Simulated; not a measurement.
# Ba (fcc): from the first guess to the electronic structure

Task: find the zero-pressure cell of Ba (fcc) and describe its electrons.

Computed with an electronic-structure code (DFT r²SCAN, scalar-relativistic, plane waves, PAW (the target; the first runs use scalar-relativistic PBE), unless a step's input says otherwise).

## Step 1: Starting point

Symmetry: Fm-3m, No. 225, cubic system. Conventional cell: a = 6.325 Å, b = 6.325 Å, c = 6.325 Å, α = 90.00°, β = 90.00°, γ = 90.00°. Ba (site symmetry m-3m) has 12 Ba at 4.47 Å as nearest neighbours.

Coordinates:

```
Ba
1.0
     0.00000    3.16240    3.16240
     3.16240    0.00000    3.16240
     3.16240    3.16240    0.00000
Ba
1
Direct
  0.00000 0.00000 0.00000
```

## Step 2: The first run (PBE, 6×6×6 mesh)

File input.yaml:

```yaml
crystal:
  lattice:
    - [0.0, 3.1624017686, 3.1624017686]
    - [3.1624017686, 0.0, 3.1624017686]
    - [3.1624017686, 3.1624017686, 0.0]
  atoms:
    - { symbol: Ba, position: [0.0, 0.0, 0.0] }
basis:
  ecutwfc: 420
  ecutrho_ratio: 4
kpoints:
  mp_grid: { grid: [6, 6, 6] }
hamiltonian:
  xc: pbe
scf:
  occupations: { method: gaussian, width: 0.05 }
output:
  forces: true
  stress: true
  eigenvalues: true
```

Log (excerpt; [...] marks lines left out):

```text
Warning: RAYON_NUM_THREADS=2 ignored (pool sized by the plan → 2); use --threads N
[...]
Pseudopotentials: kind: paw
Pseudopotential: Ba, paw, valence charge 10, recommended cutoff 420 eV (normal), Ba.paw
Functional definition: PBE
[...]
Crystal: 1 atoms, lattice volume = 63.253 Å³
Basis set: ecut = 420 eV, 1243 PW (Γ), exchange–correlation on 60×60×60 points (8 copies of the dense FFT grid, shifted against one another)
Bands: 9, of which v1, the nominal top of the filled ones, is band 5 counted from 1 (4 counted from 0)
Symmetry: 48 space group operations
Space group: Fm-3m (ITA 225), of the structure as read, at distance tolerance 4.0e-5 Å
k-points: 16 of 216
[...]
SCF iter   1: F=—  HF=-5949.502579 eV  |F-HF|=—  |Δ(HF+E_count)|=         —  Δρ=5.81e-4  dr2=1.74e-4  ethr=1.77e-3  ⟨swp⟩=7.4  Hψ=1412  notcnv=0
[...]
SCF iter   6: F=-5949.502696 eV  HF=-5949.502696 eV  |F-HF|=3.44e-10  |Δ(HF+E_count)|=   3.63e-9  Δρ=1.36e-6  dr2=2.27e-9  ethr=4.81e-10  ⟨swp⟩=3.4  Hψ=574  notcnv=0
[...]
SCF converged after 6 iterations
Free energy (F): -5949.502696 eV
[...]
E sigma→0 (E₀):  -5949.499388 eV
Entropy (-TS):   -0.006617 eV (-6.617 meV/atom)
Fermi energy:    5.947932 eV
[...]
--- Forces (eV/Å), atoms counted from 1 ---
  atom   1  Ba     0.00000000    -0.00000000     0.00000000
[...]
--- Stress (GPa, compression-positive) ---
       -0.088293       0.000000      -0.000000
        0.000000      -0.088293       0.000000
       -0.000000       0.000000      -0.088293
  P = ⅓ Tr σ = -0.0883 GPa (-0.883 kbar)
--- Band table (eV; the first three rows and the last of 16) ---
  k-point 0: bands = ["-23.0306", "-7.9910", "-7.9910", "-7.9910", "3.0657", "7.6226", "7.6226", "7.6226", "9.1826"]
[...]
```

Wall time 0.53 s (2 threads of an Arm CPU, shared host); peak memory 0.28 GiB.

This gives: volume 63.253 Å³/atom, pressure -0.09 GPa, no gap.

## Step 3: Next volume: 63.000 Å³/atom (PBE, 6×6×6 mesh)

input.yaml, as its differences from that of step 2:

```diff
@@ -2,5 +2,5 @@
   lattice:
-    - [0.0, 3.1624017686, 3.1624017686]
-    - [3.1624017686, 0.0, 3.1624017686]
-    - [3.1624017686, 3.1624017686, 0.0]
+    - [0.0, 3.1581795983, 3.1581795983]
+    - [3.1581795983, 0.0, 3.1581795983]
+    - [3.1581795983, 3.1581795983, 0.0]
   atoms:
```

Log (excerpt; [...] marks lines left out):

```text
Warning: RAYON_NUM_THREADS=2 ignored (pool sized by the plan → 2); use --threads N
[...]
[... 3 set-up lines as earlier in the session ...]
[...]
Crystal: 1 atoms, lattice volume = 63.000 Å³
Basis set: ecut = 420 eV, 1243 PW (Γ), exchange–correlation on 60×60×60 points (8 copies of the dense FFT grid, shifted against one another)
Bands: 9, of which v1, the nominal top of the filled ones, is band 5 counted from 1 (4 counted from 0)
[... 2 set-up lines as earlier in the session ...]
k-points: 16 of 216
[...]
SCF iter   1: F=—  HF=-5949.502702 eV  |F-HF|=—  |Δ(HF+E_count)|=         —  Δρ=5.77e-4  dr2=1.75e-4  ethr=1.77e-3  ⟨swp⟩=7.4  Hψ=1407  notcnv=0
[...]
SCF iter   6: F=-5949.502814 eV  HF=-5949.502814 eV  |F-HF|=1.53e-10  |Δ(HF+E_count)|=   5.01e-9  Δρ=1.58e-6  dr2=2.57e-9  ethr=5.04e-10  ⟨swp⟩=3.3  Hψ=583  notcnv=0
[...]
SCF converged after 6 iterations
Free energy (F): -5949.502814 eV
[...]
E sigma→0 (E₀):  -5949.499596 eV
Entropy (-TS):   -0.006438 eV (-6.438 meV/atom)
Fermi energy:    5.977700 eV
[...]
--- Forces (eV/Å), atoms counted from 1 ---
  atom   1  Ba    -0.00000000    -0.00000000     0.00000000
[...]
--- Stress (GPa, compression-positive) ---
       -0.061820       0.000000      -0.000000
        0.000000      -0.061820       0.000000
        0.000000       0.000000      -0.061820
  P = ⅓ Tr σ = -0.0618 GPa (-0.618 kbar)
--- Band table (eV; the first three rows and the last of 16) ---
  k-point 0: bands = ["-22.9936", "-7.9519", "-7.9519", "-7.9519", "3.0939", "7.6568", "7.6568", "7.6568", "9.2240"]
[...]
```

Wall time 0.54 s (2 threads of an Arm CPU, shared host); peak memory 0.28 GiB.

This gives: volume 63.000 Å³/atom, pressure -0.06 GPa, a metal on this mesh.

## Step 4: First run at r²SCAN

input.yaml, as its differences from that of step 3:

```diff
@@ -8,8 +8,8 @@
 basis:
-  ecutwfc: 420
+  ecutwfc: 500
   ecutrho_ratio: 4
 kpoints:
-  mp_grid: { grid: [6, 6, 6] }
+  mp_grid: { grid: [12, 12, 12] }
 hamiltonian:
-  xc: pbe
+  xc: r2scan
 scf:
```

Log (excerpt; [...] marks lines left out):

```text
Warning: RAYON_NUM_THREADS=2 ignored (pool sized by the plan → 2); use --threads N
[...]
[... 1 set-up line as earlier in the session ...]
Pseudopotential: Ba, paw, valence charge 10, recommended cutoff 500 eV (meta_gga), Ba.paw
Functional definition: r2SCAN
[...]
Crystal: 1 atoms, lattice volume = 63.000 Å³
Basis set: ecut = 500 eV, 1639 PW (Γ), exchange–correlation on 144×144×144 points (64 copies of the dense FFT grid, shifted against one another)
Bands: 9, of which v1, the nominal top of the filled ones, is band 5 counted from 1 (4 counted from 0)
[... 2 set-up lines as earlier in the session ...]
k-points: 72 of 1728
[...]
SCF iter   1: F=—  HF=-5964.369377 eV  |F-HF|=—  |Δ(HF+E_count)|=         —  Δρ=3.17e-3  dr2=1.32e-2  dr2_τ=1.07e-3  ethr=1.77e-3  ⟨swp⟩=7.4  Hψ=6335  notcnv=0
[...]
SCF iter   7: F=-5964.420483 eV  HF=-5964.420483 eV  |F-HF|=4.31e-9  |Δ(HF+E_count)|=   2.92e-8  Δρ=2.20e-6  dr2=4.27e-9  dr2_τ=1.70e-10  ethr=1.00e-9  ⟨swp⟩=3.0  Hψ=2583  notcnv=0
[...]
SCF converged after 7 iterations
Free energy (F): -5964.420483 eV
[...]
E sigma→0 (E₀):  -5964.419557 eV
Entropy (-TS):   -0.001852 eV (-1.852 meV/atom)
Fermi energy:    6.016295 eV
[...]
--- Forces (eV/Å), atoms counted from 1 ---
  atom   1  Ba    -0.00000000    -0.00000000     0.00000000
[...]
--- Stress (GPa, compression-positive) ---
        0.500841      -0.000000       0.000000
       -0.000000       0.500841       0.000000
       -0.000000       0.000000       0.500841
  P = ⅓ Tr σ = 0.5008 GPa (5.008 kbar)
--- Band table (eV; the first three rows and the last of 72) ---
  k-point 0: bands = ["-23.9709", "-8.5247", "-8.5247", "-8.5247", "3.0554", "7.9865", "7.9865", "7.9865", "9.6081"]
[...]
```

Run time: 4.8 s. Hardware: 2 threads of an Arm CPU, shared host; peak memory 0.56 GiB.

Result: volume 63.000 Å³/atom, pressure 0.50 GPa, metallic.

## Step 5: Next volume: 63.252 Å³/atom

input.yaml, as its differences from that of step 4:

```diff
@@ -2,5 +2,5 @@
   lattice:
-    - [0.0, 3.1581795983, 3.1581795983]
-    - [3.1581795983, 0.0, 3.1581795983]
-    - [3.1581795983, 3.1581795983, 0.0]
+    - [0.0, 3.1623849023, 3.1623849023]
+    - [3.1623849023, 0.0, 3.1623849023]
+    - [3.1623849023, 3.1623849023, 0.0]
   atoms:
```

Log (excerpt; [...] marks lines left out):

```text
Warning: RAYON_NUM_THREADS=2 ignored (pool sized by the plan → 2); use --threads N
[...]
[... 3 set-up lines as earlier in the session ...]
[...]
Crystal: 1 atoms, lattice volume = 63.252 Å³
Basis set: ecut = 500 eV, 1639 PW (Γ), exchange–correlation on 144×144×144 points (64 copies of the dense FFT grid, shifted against one another)
Bands: 9, of which v1, the nominal top of the filled ones, is band 5 counted from 1 (4 counted from 0)
[... 2 set-up lines as earlier in the session ...]
k-points: 72 of 1728
[...]
SCF iter   1: F=—  HF=-5964.370669 eV  |F-HF|=—  |Δ(HF+E_count)|=         —  Δρ=3.17e-3  dr2=1.33e-2  dr2_τ=1.06e-3  ethr=1.77e-3  ⟨swp⟩=7.4  Hψ=6327  notcnv=0
[...]
SCF iter   7: F=-5964.421240 eV  HF=-5964.421240 eV  |F-HF|=4.51e-9  |Δ(HF+E_count)|=   2.71e-8  Δρ=2.32e-6  dr2=5.51e-9  dr2_τ=1.38e-10  ethr=1.00e-9  ⟨swp⟩=3.0  Hψ=2579  notcnv=0
[...]
SCF converged after 7 iterations
Free energy (F): -5964.421240 eV
[...]
E sigma→0 (E₀):  -5964.420309 eV
Entropy (-TS):   -0.001863 eV (-1.863 meV/atom)
Fermi energy:    5.987793 eV
[...]
--- Forces (eV/Å), atoms counted from 1 ---
  atom   1  Ba     0.00000000     0.00000000     0.00000000
[...]
--- Stress (GPa, compression-positive) ---
        0.461993      -0.000000       0.000000
        0.000000       0.461993       0.000000
        0.000000       0.000000       0.461993
  P = ⅓ Tr σ = 0.4620 GPa (4.620 kbar)
--- Band table (eV; the first three rows and the last of 72) ---
  k-point 0: bands = ["-24.0080", "-8.5640", "-8.5640", "-8.5640", "3.0263", "7.9524", "7.9524", "7.9524", "9.5666"]
[...]
```

Run time: 4.9 s. Hardware: 2 threads of an Arm CPU, shared host; peak memory 0.56 GiB.

This gives: volume 63.252 Å³/atom, pressure 0.46 GPa, no gap.

## Step 6: Stepping to 66.758 Å³/atom

input.yaml, as its differences from that of step 5:

```diff
@@ -2,5 +2,5 @@
   lattice:
-    - [0.0, 3.1623849023, 3.1623849023]
-    - [3.1623849023, 0.0, 3.1623849023]
-    - [3.1623849023, 3.1623849023, 0.0]
+    - [0.0, 3.2197736656, 3.2197736656]
+    - [3.2197736656, 0.0, 3.2197736656]
+    - [3.2197736656, 3.2197736656, 0.0]
   atoms:
```

Log (excerpt; [...] marks lines left out):

```text
Warning: RAYON_NUM_THREADS=2 ignored (pool sized by the plan → 2); use --threads N
[...]
[... 3 set-up lines as earlier in the session ...]
[...]
Crystal: 1 atoms, lattice volume = 66.758 Å³
Basis set: ecut = 500 eV, 1687 PW (Γ), exchange–correlation on 144×144×144 points (64 copies of the dense FFT grid, shifted against one another)
Bands: 9, of which v1, the nominal top of the filled ones, is band 5 counted from 1 (4 counted from 0)
[... 1 set-up line as earlier in the session ...]
Space group: Fm-3m (ITA 225), of the structure as read, at distance tolerance 4.1e-5 Å
k-points: 72 of 1728
[...]
SCF iter   1: F=—  HF=-5964.382565 eV  |F-HF|=—  |Δ(HF+E_count)|=         —  Δρ=3.15e-3  dr2=1.42e-2  dr2_τ=9.83e-4  ethr=1.77e-3  ⟨swp⟩=7.5  Hψ=6401  notcnv=0
[...]
SCF iter   6: F=-5964.425952 eV  HF=-5964.425952 eV  |F-HF|=2.07e-9  |Δ(HF+E_count)|=   1.39e-7  Δρ=1.57e-6  dr2=1.58e-9  dr2_τ=1.11e-10  ethr=9.69e-10  ⟨swp⟩=3.5  Hψ=2922  notcnv=0
[...]
SCF converged after 6 iterations
Free energy (F): -5964.425952 eV
[...]
E sigma→0 (E₀):  -5964.424860 eV
Entropy (-TS):   -0.002184 eV (-2.184 meV/atom)
Fermi energy:    5.607577 eV
[...]
--- Forces (eV/Å), atoms counted from 1 ---
  atom   1  Ba     0.00000000    -0.00000000     0.00000000
[...]
--- Stress (GPa, compression-positive) ---
       -0.008339       0.000000      -0.000000
       -0.000000      -0.008339      -0.000000
        0.000000       0.000000      -0.008339
  P = ⅓ Tr σ = -0.0083 GPa (-0.083 kbar)
--- Band table (eV; the first three rows and the last of 72) ---
  k-point 0: bands = ["-24.5022", "-9.0835", "-9.0835", "-9.0835", "2.6466", "7.5009", "7.5009", "7.5009", "9.0183"]
[...]
```

Wall time 4.3 s (2 threads of an Arm CPU, shared host); peak memory 0.56 GiB.

Result: volume 66.758 Å³/atom, pressure -0.01 GPa, a metal on this mesh.

## Step 7: Pressure against volume so far

```csv
step,level,mesh,relaxed,volume (Å³/atom),pressure (GPa)
2,PBE,6×6×6,nothing,63.253,-0.09
3,PBE,6×6×6,nothing,63.000,-0.06
4,r²SCAN,12×12×12,nothing,63.000,0.50
5,r²SCAN,12×12×12,nothing,63.252,0.46
6,r²SCAN,12×12×12,nothing,66.758,-0.01
```

How the cell compares, before and after:

| cell as typed | before | after | change |
| --- | --- | --- | --- |
| a (Å) | 4.472 | 4.553 | +1.8 % |
| b (Å) | 4.472 | 4.553 | +1.8 % |
| c (Å) | 4.472 | 4.553 | +1.8 % |
| volume (Å³/atom) | 63.253 | 66.758 | +5.5 % |
| shortest distance (Å) | 4.472 | 4.553 | +1.8 % |
| space group | Fm-3m | Fm-3m | same |

## Step 8: The electronic structure

input.yaml, as its differences from that of step 6:

```diff
@@ -12,2 +12,7 @@
   mp_grid: { grid: [12, 12, 12] }
+  band_path:
+    path:
+      - [[0.0, 0.0, 0.0], [0.5, 0.0, 0.5], [0.625, 0.25, 0.625]]
+      - [[0.375, 0.375, 0.75], [0.0, 0.0, 0.0], [0.5, 0.5, 0.5], [0.5, 0.25, 0.75], [0.5, 0.0, 0.5]]
+    npoints: 14
 hamiltonian:
@@ -16,2 +21,3 @@
   occupations: { method: gaussian, width: 0.05 }
+  n_extra_bands: 10
 output:
@@ -20 +26,4 @@
   eigenvalues: true
+  populations: true
+  dos: { projected: true, de: 0.02, nscf_kmesh: { grid: [18, 18, 18] } }
+  bader: true
```

Log:

```text
Warning: RAYON_NUM_THREADS=2 ignored (pool sized by the plan → 2); use --threads N
scf.n_extra_bands = 10 over 5 filled bands (N_el = 10.0): the run solves 15 bands
Engine: dft, aarch64-unknown-linux-gnu
[... 3 set-up lines as earlier in the session ...]
  parameter k0 = 0.174
  parameter k1 = 0.065
  parameter a1 = 4.9479
  exchange = r2scan_x(k0 = k0, k1 = k1, a1 = a1)
  correlation = r2scan_c
Crystal: 1 atoms, lattice volume = 66.758 Å³
Basis set: ecut = 500 eV, 1687 PW (Γ), exchange–correlation on 144×144×144 points (64 copies of the dense FFT grid, shifted against one another)
Bands: 15, of which v1, the nominal top of the filled ones, is band 5 counted from 1 (4 counted from 0)
[... 2 set-up lines as earlier in the session ...]
k-points: 72 of 1728
Non-local potential: Ba, projectors of the file, l = 0: 3, l = 1: 2, l = 2: 2, l = 3: 2
PAW form: soft (Blöchl's): semilocal exchange-correlation on the pseudo side does not see the compensation charge
PAW frozen core: Ba, regenerated for the run's functional (the file was generated under x = pbe(κ = 0.804, μ = 0.2195149727645171), c = pbe(β = 0.06672455060314922))
PAW one-centre angular grid: Ba, 302 points (default); XC on 160 Gauss nodes
Initial density: superposition of atomic densities (neutral atoms: chi_scale 0, normalization atom), corrected by the library's trained network
Initial wavefunctions: pseudopotential atomic-orbital guess
Functional: x = r2scan, c = r2scan; τ floored in thin density (d = 2e-4 eV/Å³)
SCF iter   1: F=—  HF=-5964.382655 eV  |F-HF|=—  |Δ(HF+E_count)|=         —  Δρ=3.14e-3  dr2=1.41e-2  dr2_τ=9.88e-4  ethr=1.77e-3  ⟨swp⟩=7.3  Hψ=9015  notcnv=0  defer=14
preconditioner: auto → none  [insulator: Δε(μ)=0.059 eV  Ē_g=5.518 eV  σ=0.050 eV  W_gap=0.50  n_scr=14 (ndim 8)  ℏωp=6.4 eV  f_vac=0.000  D(μ)=1.79/eV (n_scr^D=14)  ε∞_Penn≈2.4]
SCF iter   2: F=—  HF=-5964.425149 eV  |F-HF|=—  |Δ(HF+E_count)|=   4.25e-2  Δρ=1.59e-3  dr2=2.91e-3  dr2_τ=1.60e-4  ethr=1.41e-4  ⟨swp⟩=2.7  Hψ=2351  notcnv=0  defer=339
SCF iter   3: F=—  HF=-5964.425861 eV  |F-HF|=—  |Δ(HF+E_count)|=   7.12e-4  Δρ=3.18e-4  dr2=7.65e-5  dr2_τ=3.91e-6  ethr=2.91e-5  ⟨swp⟩=3.0  Hψ=1409  notcnv=0  defer=339
SCF iter   4: F=—  HF=-5964.425949 eV  |F-HF|=—  |Δ(HF+E_count)|=   8.85e-5  Δρ=8.02e-5  dr2=6.63e-6  dr2_τ=1.22e-7  ethr=7.65e-7  ⟨swp⟩=2.5  Hψ=1050  notcnv=0  defer=339
iter 5 did not close the SCF: its close was put off for the readings that it lacked (scf_convergence_deferred on its scf_iter line)
SCF iter   5: F=-5964.425952 eV  HF=-5964.425952 eV  |F-HF|=1.09e-7  |Δ(HF+E_count)|=   2.99e-6  Δρ=1.09e-5  dr2=9.47e-8  dr2_τ=2.32e-9  ethr=6.63e-8  ⟨swp⟩=3.0  Hψ=1107  notcnv=0  defer=339
SCF iter   6: F=-5964.425952 eV  HF=-5964.425952 eV  |F-HF|=1.75e-9  |Δ(HF+E_count)|=   1.39e-7  Δρ=1.69e-6  dr2=1.79e-9  dr2_τ=1.11e-10  ethr=9.47e-10  ⟨swp⟩=8.2  Hψ=7635  notcnv=0
SCF 1 converged in 6 iterations: F = -5964.425952 eV  dr2 = 1.79e-9
NSCF: frozen V_eff on 86 k-points
NSCF: frozen V_eff on 195 k-points
SCF converged after 6 iterations
Free energy (F): -5964.425952 eV
Harris-Foulkes:  -5964.425952 eV  (|F-HF|=1.75e-9)
Internal energy: -5964.423768 eV  (E = F + TS)
E sigma→0 (E₀):  -5964.424860 eV
Entropy (-TS):   -0.002184 eV (-2.184 meV/atom)
Fermi energy:    5.607577 eV
--- Per-component energies (eV) ---
  E_band       = -95.013335
  E_kinetic    = 165.955343
  E_local      = -390.252879  (includes V_loc(G=0)·N_el)
  E_nonlocal   = 55.786314
  E_hartree    = 123.032728
  E_xc         = -154.823961
  E_vxc        = -144.468278  (∫ρ·V_xc dr)
  E_paw        = -5251.575042  (= ΣΔE_a)
  E_vpaw       = -35.294016  (= ΣTr[D̂ρ^β])
  E_aug_tail   = -0.000001  (compensation charges beyond the density's cutoff)
  E_vtau       = 7.194185  (kinetic-family band-sum trace: ∫τ·v_τ [+ j·A + Jᵃ·Aᵃ] dr)
  E_ewald      = -512.616687
  E_core_change = 0.070416  (= ΣΔE_core)
  E_smearing   = -0.002184  (= −TS)
  E_closure    = -0.000000  (closes the sum)
  Σ components = -5964.425952   (vs F -5964.425952, Δ=0.00e0)
--- Forces (eV/Å), atoms counted from 1 ---
  atom   1  Ba     0.00000000    -0.00000000     0.00000000
  max |Σ_I F_I| component: 8.73e-33 eV/Å
--- Stress (GPa, compression-positive) ---
       -0.008333      -0.000000       0.000000
       -0.000000      -0.008333       0.000000
        0.000000       0.000000      -0.008333
  P = ⅓ Tr σ = -0.0083 GPa (-0.083 kbar)
--- Band table (eV; the first three rows and the last of 72) ---
  k-point 0: bands = ["-24.5022", "-9.0835", "-9.0835", "-9.0835", "2.6466", "7.5009", "7.5009", "7.5009", "9.0183", "9.0183", "10.2942", "11.5577", "11.5577", "11.5577", "12.9240"]
  k-point 1: bands = ["-24.4999", "-9.1116", "-9.0869", "-9.0869", "2.7672", "7.3167", "7.5544", "7.5544", "8.9198", "8.9198", "10.5335", "11.4540", "11.7040", "11.7040", "12.9015"]
  k-point 2: bands = ["-24.4937", "-9.1873", "-9.0963", "-9.0963", "3.1083", "6.9343", "7.6552", "7.6552", "8.7787", "8.7787", "10.8512", "11.4107", "12.0260", "12.0260", "12.8255"]
  k-point 71: bands = ["-24.4568", "-9.3403", "-9.3403", "-9.2294", "5.4232", "6.2449", "6.2449", "7.8040", "10.4942", "10.9149", "10.9149", "11.2772", "12.5188", "12.6040", "12.6040"]
--- Löwdin populations: 1 site ---
  site symbol       q [e]
     0     Ba      9.4190
  spilling = 0.058099 (of n_electrons = 10.000000)
--- Bader charges: 1 site ---
  site symbol  charge [e]  shift [e]
     0     Ba      0.0000     0.0000
  estimated error of the sums over rays = 6.2e-7 e
```

Wall time 17 s (2 threads of an Arm CPU, shared host); peak memory 0.58 GiB.

Read off: volume 66.758 Å³/atom, pressure -0.01 GPa, metallic.

Band energies at the corners of the path (eV from the Fermi level), the three nearest on each side:

```
point       filled           empty
    Γ        -2.96  1.89 1.89 1.89
    X  -0.88 -0.13  1.78 4.55 4.88
    U        -0.34  0.12 1.15 3.05
    K        -0.34  0.12 1.15 3.05
    L        -0.97  0.74 1.70 1.70
    W        -0.18  0.64 0.64 2.20
```

Where fewer filled levels are listed, the next ones belong to bands that lie wholly more than 9 eV under the Fermi level.

Bands that cross the Fermi level on the path (counted from 0), with the number of crossings: 4: 2, 5: 3.

The density of states, summed over windows 1 eV wide (Fermi level at zero):

```
from  to  total  Ba 6s
  -7  -6   0.00   0.00
  -6  -5   0.00   0.00
  -5  -4   0.00   0.00
  -4  -3   0.00   0.00
  -3  -2   0.14   0.13
  -2  -1   0.46   0.42
  -1   0   1.36   0.83
   0   1   2.22   0.10
   1   2   1.79   0.06
   2   3   2.01   0.03
   3   4   1.45   0.01
   4   5   2.37   0.09
   5   6   2.28   0.09
```

The projection uses the shells of the potentials' files: it has no valence p orbitals on Ba, nor d on Ba, so such weight is missing from the shares.

## Step 9: Outcome

```
                 quantity                                                                      value
              space group                                                            Fm-3m (No. 225)
        conventional cell  a = 6.440 Å, b = 6.440 Å, c = 6.440 Å, α = 90.00°, β = 90.00°, γ = 90.00°
                   volume                                                             66.758 Å³/atom
                 pressure                                                                  -0.01 GPa
                      gap                                                               none (metal)
states at the Fermi level                                                        1.0 per eV per cell
```

In words: It comes out metallic.
